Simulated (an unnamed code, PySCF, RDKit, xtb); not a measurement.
# CH4FOSi+: from the formula to a structure, part 2 of 2

Only the formula CH4FOSi+ is given (charge +1). Aim: find the structure of lowest free energy at 298.15 K, then its properties.

xtb, the unnamed code and PySCF; isolated molecules. Earlier steps stand in the parts before.

## (11) Free energies and the winner

Energies in kcal/mol from c878a; G adds the thermal terms to the CCSD(T)/def2-TZVP energy. The columns left of the relaxed level are at the tight-binding geometries.

```tsv
label	SMILES	spin	GFN2-xTB	HF/STO-3G	r2SCAN-D4/def2-SVP	r2SCAN-D4/def2-SVP, relaxed	HF/def2-TZVP	MP2/def2-TZVP	CCSD(T)/def2-TZVP	G	share at equilibrium	T1
c878a	C[Si+](O)F	singlet	0.0	0.0	0.0	0.0	0.0	0.0	0.0	0.0	95.6 %	0.013
c442a	C[Si+](O)F	singlet	1.2	2.5	2.6	2.4	1.9	2.2	2.1	1.8	4.4 %	0.013
c854a	[CH3][O][SiH][F] ‡	singlet	3.1	22.5	30.0	30.6	26.8	31.0	29.6	29.7	< 0.1 %	0.015
```

‡ marks the bonded skeleton alone, with all bonds drawn single: no Lewis structure was assigned that passes a check against the bond lengths.

Lowest found: c878a, `C[Si+](O)F`, a singlet of point group Cs. Bond lengths: C1–Si4 1.801 Å, F2–Si4 1.577 Å, O3–Si4 1.581 Å, C1–H5 1.101 Å, C1–H6 1.104 Å, C1–H7 1.104 Å, O3–H8 0.972 Å. Angles: C1–Si4–F2 120.7°, C1–Si4–O3 121.6°, F2–Si4–O3 117.7°, Si4–C1–H5 110.3°, Si4–C1–H6 109.4°, Si4–C1–H7 109.4°, Si4–O3–H8 131.0°, H5–C1–H6 110.2°, H5–C1–H7 110.2°, H6–C1–H7 107.3°.

```xyz
8

C     0.2671    0.0616    2.1503
F    -2.4223    1.0247    2.8342
O    -2.2507   -0.8892    0.9331
Si   -1.5244    0.0632    1.9647
H     0.7205   -0.6730    1.4676
H     0.5272   -0.1778    3.1966
H     0.6583    1.0724    1.9376
H    -3.1932   -1.0004    0.7223
```

## (12) Density, orbitals and dipole (PBE0/def2-TZVPD)

Input file input.yaml:

```yaml
crystal:
  periodic: [false, false, false]
  atoms:
    - symbol: C
      position_ang: [0.267121, 0.061622, 2.150262]
    - symbol: F
      position_ang: [-2.422329, 1.024695, 2.834203]
    - symbol: O
      position_ang: [-2.250679, -0.889247, 0.933078]
    - symbol: Si
      position_ang: [-1.524383, 0.063229, 1.964721]
    - symbol: H
      position_ang: [0.720466, -0.672994, 1.467583]
    - symbol: H
      position_ang: [0.527168, -0.177768, 3.196590]
    - symbol: H
      position_ang: [0.658299, 1.072373, 1.937594]
    - symbol: H
      position_ang: [-3.193223, -1.000361, 0.722290]
basis:
  gaussian: {orbitals: def2-TZVPD}
total_charge: 1
hamiltonian: {xc: pbe0}
output: {forces: true, orbitals: {seedname: orbitals}}
```

Command:

```console
$ dft run input.yaml --threads 1 --pin off --max-ram 2610MiB --events-out events.jsonl --progress --plain --runs-dir runs
```

The log of the run, shortened:

```text
Warning: RAYON_NUM_THREADS=1 ignored (pool sized by the plan → 1); use --threads N
Functional definition: PBE0
  name "PBE0"
[...]
1055 factors; their error is unknown
[...]
mean field -13732.31222356 eV, -504.6531661203 hartree, gradient 4.9e-5 eV, S^2 0.000000; 0 other end points of the search recorded, 0 dependent functions left out
[...]
reference -13732.31226110 eV, -504.6531674998 hartree; 20, 20 occupied and 176, 176 virtual orbitals, 1055 factors
Total energy: -13732.31226110 eV, -504.6531674998 hartree
Atom 0 at     0.267121     0.061622     2.150262 Å, force     0.350963     0.014628     0.052021 eV/Å
Atom 1 at    -2.422329     1.024695     2.834203 Å, force     0.735211    -0.772602    -0.696530 eV/Å
Atom 2 at    -2.250679    -0.889247     0.933078 Å, force     0.159759     0.406634     0.425136 eV/Å
Atom 3 at    -1.524383     0.063229     1.964721 Å, force    -1.167181     0.250376     0.125339 eV/Å
Atom 4 at     0.720466    -0.672994     1.467583 Å, force    -0.147732     0.191327     0.174847 eV/Å
Atom 5 at     0.527168    -0.177768     3.196590 Å, force    -0.101566     0.045472    -0.257414 eV/Å
Atom 6 at     0.658299     1.072373     1.937594 Å, force    -0.132457    -0.244747     0.035172 eV/Å
Atom 7 at    -3.193223    -1.000361     0.722290 Å, force     0.303003     0.108911     0.141430 eV/Å
Dipole moment:     0.238269    -0.183156    -0.158656 e Å
```

Wall time 14 s (1 thread of AMD EPYC (Zen 3), shared host); peak memory 0.41 GiB.

## (13) Frequencies after a tight-binding relaxation (GFN2-xTB)

Input file start.xyz:

```xyz
8
c878a
C      0.267121     0.061622     2.150262
F     -2.422329     1.024695     2.834203
O     -2.250679    -0.889247     0.933078
Si    -1.524383     0.063229     1.964721
H      0.720466    -0.672994     1.467583
H      0.527168    -0.177768     3.196590
H      0.658299     1.072373     1.937594
H     -3.193223    -1.000361     0.722290
```

Command:

```console
$ xtb start.xyz --gfn 2 --ohess tight --chrg 1
```

The log of the run, shortened:

```text
* xtb version 6.7.1
[...]
          :  # basis functions                  26          :
[...]
          :  # electrons                        24          :
[...]
          :  Hamiltonian                  GFN2-xTB          :
[...]
          :  net charge                          1          :
          :  unpaired electrons                  0          :
[...]
   *** convergence criteria satisfied after 14 iterations ***
[...]
   *** GEOMETRY OPTIMIZATION CONVERGED AFTER 11 ITERATIONS ***
[...]
   *** convergence criteria satisfied after 3 iterations ***
[...]
         ::                     SUMMARY                     ::
         :::::::::::::::::::::::::::::::::::::::::::::::::::::
         :: total energy             -14.357732087676 Eh    ::
         :: gradient norm              0.000147598911 Eh/a0 ::
         :: HOMO-LUMO gap              5.917360403352 eV    ::
         ::.................................................::
         :: SCC energy               -14.479558430161 Eh    ::
         :: -> isotropic ES            0.135011480131 Eh    ::
         :: -> anisotropic ES         -0.011394278553 Eh    ::
         :: -> anisotropic XC         -0.007661546597 Eh    ::
         :: -> dispersion             -0.002833440192 Eh    ::
         :: repulsion energy           0.121826342485 Eh    ::
         :: add. restraining           0.000000000000 Eh    ::
         :: total charge               1.000000000000 e     ::
         :::::::::::::::::::::::::::::::::::::::::::::::::::::
[...]
        12        2.0000           -0.6841450             -18.6165 (HOMO)
        13                         -0.4666862             -12.6992 (LUMO)
[...]
     #   Z          covCN         q      C6AA      α(0)
     1   6 C        3.652    -0.191    24.622     7.126
     2   9 F        0.705    -0.127    10.518     3.829
     3   8 O        1.576    -0.284    18.785     5.848
     4  14 Si       2.358     0.691   168.548    28.181
     5   1 H        0.924     0.163     1.306     1.787
     6   1 H        0.924     0.166     1.291     1.777
     7   1 H        0.924     0.166     1.291     1.777
     8   1 H        0.805     0.417     0.454     1.058
[...]
          | TOTAL ENERGY              -14.357732087677 Eh   |
          | TOTAL ENTHALPY            -14.299172209864 Eh   |
          | TOTAL FREE ENERGY         -14.336001450152 Eh   |
          | GRADIENT NORM               0.000147589530 Eh/α |
[...]
```

## (14) Electronic excitations (TD-B3LYP/def2-SVPD)

An in-house driver calls PySCF's response routines at TD-B3LYP/def2-SVPD; it has no typed input.

The log of the run:

```text
coarse grid: 7368 points
cycle   1  E = -504.4493846486  dE =  6.857e-01  |g| = 8.372e-01  |ddm| = 3.346e+00
cycle   2  E = -504.1699193534  dE =  2.795e-01  |g| = 1.478e+00  |ddm| = 2.023e+00
cycle   3  E = -504.5839303823  dE = -4.140e-01  |g| = 1.498e-01  |ddm| = 1.229e+00
cycle   4  E = -504.5883581024  dE = -4.428e-03  |g| = 6.503e-02  |ddm| = 1.876e-01
cycle   5  E = -504.5890947467  dE = -7.366e-04  |g| = 1.762e-02  |ddm| = 5.308e-02
cycle   6  E = -504.5891488554  dE = -5.411e-05  |g| = 5.526e-03  |ddm| = 1.857e-02
cycle   7  E = -504.5891552225  dE = -6.367e-06  |g| = 5.985e-04  |ddm| = 4.998e-03
final grid: 67440 points
cycle   8  E = -504.6603957163  dE = -1.646e-05  |g| = 4.165e-03  |ddm| = 3.426e-02
cycle   9  E = -504.6603912957  dE =  4.421e-06  |g| = 6.164e-03  |ddm| = 9.192e-03
cycle  10  E = -504.6603998891  dE = -8.593e-06  |g| = 6.900e-04  |ddm| = 5.284e-03
cycle  11  E = -504.6603999754  dE = -8.633e-08  |g| = 1.172e-04  |ddm| = 5.995e-04
cycle  12  E = -504.6603999779  dE = -2.523e-09  |g| = 5.718e-05  |ddm| = 1.833e-04
cycle  13  E = -504.6603999785  dE = -6.196e-10  |g| = 1.847e-05  |ddm| = 6.282e-05
converged SCF energy = -504.6603999785

Static polarisability (au): isotropic 34.498, principal 28.153 33.622 41.720

Singlet excitations
state   eV       nm        f      main configurations
  1   7.7947    159.1   0.00026   H-1->L 0.85, H-2->L 0.14
  2   8.1749    151.7   0.00793   H-2->L 0.65, H->L+1 0.20, H-1->L 0.10
  3   8.2042    151.1   0.02029   H->L 0.63, H-1->L+1 0.28
  4   8.4828    146.2   0.03092   H->L+1 0.79, H-2->L 0.14
  5   8.7161    142.2   0.00390   H-4->L 0.94
  6   8.7529    141.6   0.01184   H-2->L+1 0.53, H-3->L 0.40
  7   8.9679    138.3   0.09986   H-1->L+1 0.51, H->L 0.20, H-3->L 0.13
  8   9.2586    133.9   0.02724   H-3->L+1 0.98

Triplet excitations (Tamm-Dancoff, eV): 7.0964 7.3213 7.5660
```

The roots found:

```tsv
excited state	energy (eV)	strength
1	7.795	0.0003
2	8.175	0.0079
3	8.204	0.0203
4	8.483	0.0309
5	8.716	0.0039
6	8.753	0.0118
7	8.968	0.0999
8	9.259	0.0272
```

## (15) NMR shieldings (GIAO PBE0/pcSseg-1)

An in-house driver calls PySCF's response routines at GIAO PBE0/pcSseg-1; it has no typed input.

The log of the run:

```text
coarse grid: 7368 points
cycle   1  E = -504.3409010502  dE =  6.900e-01  |g| = 8.148e-01  |ddm| = 2.540e+00
cycle   2  E = -504.1711272687  dE =  1.698e-01  |g| = 1.291e+00  |ddm| = 1.278e+00
cycle   3  E = -504.4611420419  dE = -2.900e-01  |g| = 1.129e-01  |ddm| = 7.575e-01
cycle   4  E = -504.4634357239  dE = -2.294e-03  |g| = 5.223e-02  |ddm| = 1.021e-01
cycle   5  E = -504.4638949651  dE = -4.592e-04  |g| = 1.236e-02  |ddm| = 2.908e-02
cycle   6  E = -504.4639160725  dE = -2.111e-05  |g| = 4.625e-03  |ddm| = 9.663e-03
cycle   7  E = -504.4639202289  dE = -4.156e-06  |g| = 5.055e-04  |ddm| = 2.830e-03
final grid: 67440 points
cycle   8  E = -504.5021778728  dE = -1.386e-05  |g| = 7.713e-03  |ddm| = 1.147e-02
cycle   9  E = -504.5021625364  dE =  1.534e-05  |g| = 1.184e-02  |ddm| = 1.073e-02
cycle  10  E = -504.5021897892  dE = -2.725e-05  |g| = 1.002e-03  |ddm| = 6.445e-03
cycle  11  E = -504.5021899916  dE = -2.024e-07  |g| = 1.476e-04  |ddm| = 6.454e-04
cycle  12  E = -504.5021899950  dE = -3.382e-09  |g| = 7.778e-05  |ddm| = 1.285e-04
cycle  13  E = -504.5021899958  dE = -8.158e-10  |g| = 1.703e-05  |ddm| = 4.184e-05
converged SCF energy = -504.5021899958

GIAO shielding tensors (ppm)
atom      isotropic    diamagn.    paramagn.     s11        s22        s33       span
  0 C      191.209     258.203     -66.994    180.615    187.738    205.274     24.659
  1 F      236.077     463.711    -227.634     97.909    242.931    367.391    269.483
  2 O      220.273     390.695    -170.423    113.791    237.053    309.974    196.183
  3 Si     314.799     878.476    -563.676    220.957    271.583    451.859    230.901
  4 H       29.117      31.952      -2.835     23.700     26.102     37.549     13.849
  5 H       28.849      24.104       4.745     23.984     25.518     37.045     13.061
  6 H       28.844      29.696      -0.851     23.984     25.513     37.036     13.052
  7 H       24.744      26.278      -1.534     17.500     17.793     38.938     21.438
```

Isotropic shieldings, averaged over atoms that the bond graph makes equivalent (absolute, not shifts):

```tsv
atoms	shielding (ppm)
C1	191.2
F2	236.1
O3	220.3
Si4	314.8
H5, H6, H7	28.94
H8	24.74
```

## (16) One electron fewer at the same geometry (PBE0/def2-TZVPD)

Changes to input.yaml since step 12:

```diff
@@ -20,5 +20,9 @@
 basis:
-  gaussian: {orbitals: def2-TZVPD}
-total_charge: 1
-hamiltonian: {xc: pbe0}
-output: {forces: true, orbitals: {seedname: orbitals}}
+  gaussian:
+    orbitals: def2-TZVPD
+total_charge: 2
+magnetization:
+  spin_polarized: true
+  initial_magnetization: 1
+hamiltonian:
+  xc: {name: PBE0}
```

Command:

```console
$ dft run input.yaml --threads 1 --pin off --max-ram 2610MiB --events-out events.jsonl --progress --plain --runs-dir runs
```

The log of the run:

```text
Warning: RAYON_NUM_THREADS=1 ignored (pool sized by the plan → 1); use --threads N
Functional definition: PBE0
  name "PBE0"
  parameter a = 0.25
  parameter kappa = 0.804
  parameter beta = 0.06672455060314922
  exchange = (1 - a)*pbe_x(kappa = kappa, mu = beta*pi^2/3) + a*exact_x
  correlation = pbe_c(beta = beta)
1055 factors; their error is unknown
mean field evaluation 1: about -13687.2326 eV, gradient 9.1e1 eV
mean field evaluation 2: about -13607.2863 eV, gradient 1.6e2 eV
mean field evaluation 4: about -13705.8285 eV, gradient 3.7e1 eV
mean field evaluation 8: about -13712.7275 eV, gradient 2.6e0 eV
mean field evaluation 16: about -13712.8484 eV, gradient 1.5e-1 eV
mean field evaluation 32: about -13712.8604 eV, gradient 2.7e-4 eV
mean field evaluation 64: about -13712.7927 eV, gradient 4.1e0 eV
mean field -13712.88731022 eV, -503.9393137218 hartree, gradient 4.9e-6 eV, S^2 0.763344; 6 other end points of the search recorded, 0 dependent functions left out
reference -13712.88734212 eV, -503.9393148939 hartree; 20, 19 occupied and 176, 177 virtual orbitals, 1055 factors
Total energy: -13712.88734212 eV, -503.9393148939 hartree
```

Wall time 1.8 min (1 thread of AMD EPYC (Zen 3), shared host); peak memory 0.67 GiB.

Difference from the parent: 19.42 eV.

## (17) One electron more at the same geometry (PBE0/def2-TZVPD)

Input file input.yaml:

```yaml
crystal:
  periodic: [false, false, false]
  atoms:
    - {symbol: C, position_ang: [0.267121, 0.061622, 2.150262]}
    - {symbol: F, position_ang: [-2.422329, 1.024695, 2.834203]}
    - {symbol: O, position_ang: [-2.250679, -0.889247, 0.933078]}
    - {symbol: Si, position_ang: [-1.524383, 0.063229, 1.964721]}
    - {symbol: H, position_ang: [0.720466, -0.672994, 1.467583]}
    - {symbol: H, position_ang: [0.527168, -0.177768, 3.196590]}
    - {symbol: H, position_ang: [0.658299, 1.072373, 1.937594]}
    - {symbol: H, position_ang: [-3.193223, -1.000361, 0.722290]}
basis:
  gaussian: {orbitals: def2-TZVPD}
magnetization: {spin_polarized: true, initial_magnetization: 1}
scf: {lower_state_search: "off"}
hamiltonian: {xc: {name: PBE0}}
```

Command:

```console
$ dft run input.yaml --threads 1 --pin off --max-ram 2610MiB --events-out events.jsonl --progress --plain --runs-dir runs
```

The log of the run, shortened:

```text
Warning: RAYON_NUM_THREADS=1 ignored (pool sized by the plan → 1); use --threads N
Functional definition: PBE0
  name "PBE0"
[...]
1055 factors; their error is unknown
[...]
mean field -13737.53883611 eV, -504.8452405889 hartree, gradient 5.7e-6 eV, S^2 0.757938; 0 other end points of the search recorded, 0 dependent functions left out
reference -13737.53887741 eV, -504.8452421065 hartree; 21, 20 occupied and 175, 176 virtual orbitals, 1055 factors
Total energy: -13737.53887741 eV, -504.8452421065 hartree
Checks for a lower state left out: stability, starts, cluster_reference, orbital_swaps, neighbouring_geometries, increment
```

It took 1.8 min on 1 thread of AMD EPYC (Zen 3), shared host; peak memory 0.67 GiB.

Parent less the species with the added electron: 5.23 eV.

## (18) The triplet at the same geometry (PBE0/def2-TZVPD)

Input file input.yaml:

```yaml
crystal:
  periodic: [false, false, false]
  atoms:
    - symbol: C
      position_ang: [0.267121, 0.061622, 2.150262]
    - symbol: F
      position_ang: [-2.422329, 1.024695, 2.834203]
    - symbol: O
      position_ang: [-2.250679, -0.889247, 0.933078]
    - symbol: Si
      position_ang: [-1.524383, 0.063229, 1.964721]
    - symbol: H
      position_ang: [0.720466, -0.672994, 1.467583]
    - symbol: H
      position_ang: [0.527168, -0.177768, 3.196590]
    - symbol: H
      position_ang: [0.658299, 1.072373, 1.937594]
    - symbol: H
      position_ang: [-3.193223, -1.000361, 0.722290]
basis:
  gaussian: {orbitals: def2-TZVPD}
total_charge: 1
magnetization: {spin_polarized: true, initial_magnetization: 2}
hamiltonian: {xc: {name: PBE0}}
```

Command:

```console
$ dft run input.yaml --threads 1 --pin off --max-ram 2610MiB --events-out events.jsonl --progress --plain --runs-dir runs
```

The log of the run:

```text
Warning: RAYON_NUM_THREADS=1 ignored (pool sized by the plan → 1); use --threads N
Functional definition: PBE0
  name "PBE0"
  parameter a = 0.25
  parameter kappa = 0.804
  parameter beta = 0.06672455060314922
  exchange = (1 - a)*pbe_x(kappa = kappa, mu = beta*pi^2/3) + a*exact_x
  correlation = pbe_c(beta = beta)
1055 factors; their error is unknown
mean field evaluation 1: about -13708.3648 eV, gradient 7.1e1 eV
mean field evaluation 2: about -13659.8478 eV, gradient 1.3e2 eV
mean field evaluation 4: about -13723.3788 eV, gradient 1.6e1 eV
mean field evaluation 8: about -13724.3853 eV, gradient 4.1e-1 eV
mean field evaluation 16: about -13724.4007 eV, gradient 2.7e-2 eV
mean field evaluation 32: about -13724.9532 eV, gradient 1.2e-4 eV
mean field -13724.95318330 eV, -504.3827263790 hartree, gradient 1.2e-5 eV, S^2 2.005999; 6 other end points of the search recorded, 0 dependent functions left out
reference -13724.95322099 eV, -504.3827277641 hartree; 21, 19 occupied and 175, 177 virtual orbitals, 1055 factors
Total energy: -13724.95322099 eV, -504.3827277641 hartree
```

Wall time 71 s (1 thread of AMD EPYC (Zen 3), shared host); peak memory 0.49 GiB.

It lies 7.36 eV above the singlet.

## (19) Stability of the closed-shell solution (PBE0/def2-SVP)

Input file input.xyz:

```xyz
8

C      0.267121     0.061622     2.150262
F     -2.422329     1.024695     2.834203
O     -2.250679    -0.889247     0.933078
Si    -1.524383     0.063229     1.964721
H      0.720466    -0.672994     1.467583
H      0.527168    -0.177768     3.196590
H      0.658299     1.072373     1.937594
H     -3.193223    -1.000361     0.722290
```

Input file input.py:

```python
from pyscf import gto, dft

mol = gto.M(
    atom='input.xyz',
    basis='def2-svp',
    verbose=3,
    spin=0,
    charge=1,
    max_memory=1860,
)

mf = dft.RKS(mol)
mf.xc = 'pbe0'
mf = mf.density_fit(auxbasis='def2-universal-jkfit')
mf.grids.level = 3
mf.max_cycle = 100
mf.kernel()
if not mf.converged:
    mf = mf.newton().run(mf.mo_coeff, mf.mo_occ)

e_tot = mf.e_tot
print(f'total energy: {e_tot:.8f} hartree')
mo_i, mo_e, stable_i, stable_e = mf.stability(internal=True, external=True, return_status=True)
print('stable: internal', stable_i, 'external', stable_e)
```

Command:

```console
$ OMP_NUM_THREADS=1 python input.py
```

The log of the run:

```text
converged SCF energy = -504.275786237882
total energy: -504.27578624 hartree
<class 'pyscf.df.df_jk.DFRKS'> wavefunction is stable in the internal stability analysis
<class 'pyscf.df.df_jk.DFRKS'> wavefunction is stable in the real -> complex stability analysis
<class 'pyscf.df.df_jk.DFRKS'> wavefunction is stable in the RHF/RKS -> UHF/UKS stability analysis
stable: internal True external True
```

## (20) Summary of results

This closing draws on all 2 parts.

| quantity | value |
| --- | --- |
| lowest structure found | C[Si+](O)F, singlet, Cs |
| next finalist | C[Si+](O)F, singlet, 1.8 kcal/mol higher in G |
| share at equilibrium, among the finalists | 95.6 % |
| funnel | 53 starts, 38 minima at GFN2-xTB, 7 screening runs, 3 relaxed, 3 ranked |
| harmonic wavenumbers, lowest and highest (r2SCAN-D4/def2-SVP) | 54 and 3799 cm⁻¹ |
| rotational constants, same geometry | 0.2428, 0.2075, 0.1143 cm⁻¹ |
| HOMO energy (PBE0/def2-TZVPD) | -17.02 eV |
| LUMO energy (PBE0/def2-TZVPD) | -7.25 eV |
| HOMO–LUMO gap (PBE0/def2-TZVPD) | 9.77 eV |
| lowest excitation (TD-B3LYP/def2-SVPD) | 7.79 eV (f = 0.000) |
| strongest of the states computed, same level | 8.97 eV (f = 0.100) |
| lowest triplet excitation, same level, Tamm-Dancoff | 7.10 eV |
| vertical ionisation energy | 19.42 eV |
| vertical recombination energy (electron added) | 5.23 eV |
| vertical triplet less singlet | +7.36 eV |

The search ends on `C[Si+](O)F`. The next finalist is drawn with the same bonds. GFN2-xTB, HF/STO-3G, r2SCAN-D4/def2-SVP, r2SCAN-D4/def2-SVP, relaxed, HF/def2-TZVP and MP2/def2-TZVP already put its bonding pattern lowest among the structures in one piece. Lowest found is not proven lowest: the search is finite, and each finalist counts with one conformer. Patterns outside the rules of the enumeration were met only by chance.
